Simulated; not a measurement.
# FeSe2 (Ferroselite): the cost of one run

Method: DFT PBE+U (U_eff = 4 eV on Fe 3d), scalar-relativistic, plane waves, PAW.

**1. The starting structure**

The structure is orthorhombic, space group Pnnm (No. 58). The conventional cell has a = 4.823 Å, b = 5.873 Å, c = 3.677 Å, α = 90.00°, β = 90.00°, γ = 90.00°. Around Fe (site symmetry 2/m) lie 6 Se at 2.42 to 2.44 Å. Se (site symmetry m) has 3 Fe at 2.42 to 2.44 Å and 1 Se at 2.45 Å as nearest neighbours.

Structure file:

```cif
data_structure
_symmetry_space_group_name_H-M 'Pnnm'
_symmetry_Int_Tables_number 58
_cell_length_a 4.8234
_cell_length_b 5.8727
_cell_length_c 3.6773
_cell_angle_alpha 90.000
_cell_angle_beta 90.000
_cell_angle_gamma 90.000
_cell_volume 104.16
loop_
_atom_site_label
_atom_site_type_symbol
_atom_site_symmetry_multiplicity
_atom_site_Wyckoff_symbol
_atom_site_fract_x
_atom_site_fract_y
_atom_site_fract_z
_atom_site_occupancy
Fe1 Fe 2 a 0.00000 0.00000 0.00000 1
Se1 Se 4 g 0.20430 0.37583 0.00000 1
```

An earlier run at PBE+U (U_eff = 4 eV on Fe 3d) left this cell at 17.361 Å³/atom and 0.01 GPa (4×4×6 mesh).

**2. Coarse mesh, to find the state of the open shells**

input.yaml reads:

```yaml
crystal:
  lattice:
    - [4.8234302066, 0.0, 0.0]
    - [0.0, 5.8726583368, 0.0]
    - [0.0, 0.0, 3.6772875055]
  atoms:
    - { symbol: Fe, position: [0.0, 0.0, 0.0], spin: 4.0 }
    - { symbol: Fe, position: [0.5, 0.5, 0.5], spin: -4.0 }
    - { symbol: Se, position: [0.2042996943, 0.3758320286, 0.0] }
    - { symbol: Se, position: [0.7957003057, 0.6241679714, 0.0] }
    - { symbol: Se, position: [0.7042996943, 0.1241679714, 0.5] }
    - { symbol: Se, position: [0.2957003057, 0.8758320286, 0.5] }
basis:
  ecutwfc: 420
  ecutrho_ratio: 4
kpoints:
  mp_grid: { grid: [3, 3, 4] }
hamiltonian:
  xc: pbe
  hubbard: { sites: [{ species: Fe, l: d, u_eff: 4.0 }] }
scf:
  occupations: { method: gaussian, width: 0.05 }
output:
  forces: true
  stress: true
  eigenvalues: true
  populations: true
  hubbard: { sites: [{ species: Fe, l: d }] }
magnetization:
  spin_polarized: true
```

Command:

```bash
> dft run input.yaml --threads 2 --pin off --max-ram 5120MiB --backend cpu --events-out ev --progress --plain --runs-dir out
```

Q: Estimate wall time and peak memory on 2 threads of Arm Neoverse V1, shared host.

About 49 s, with a peak of 1 GiB.
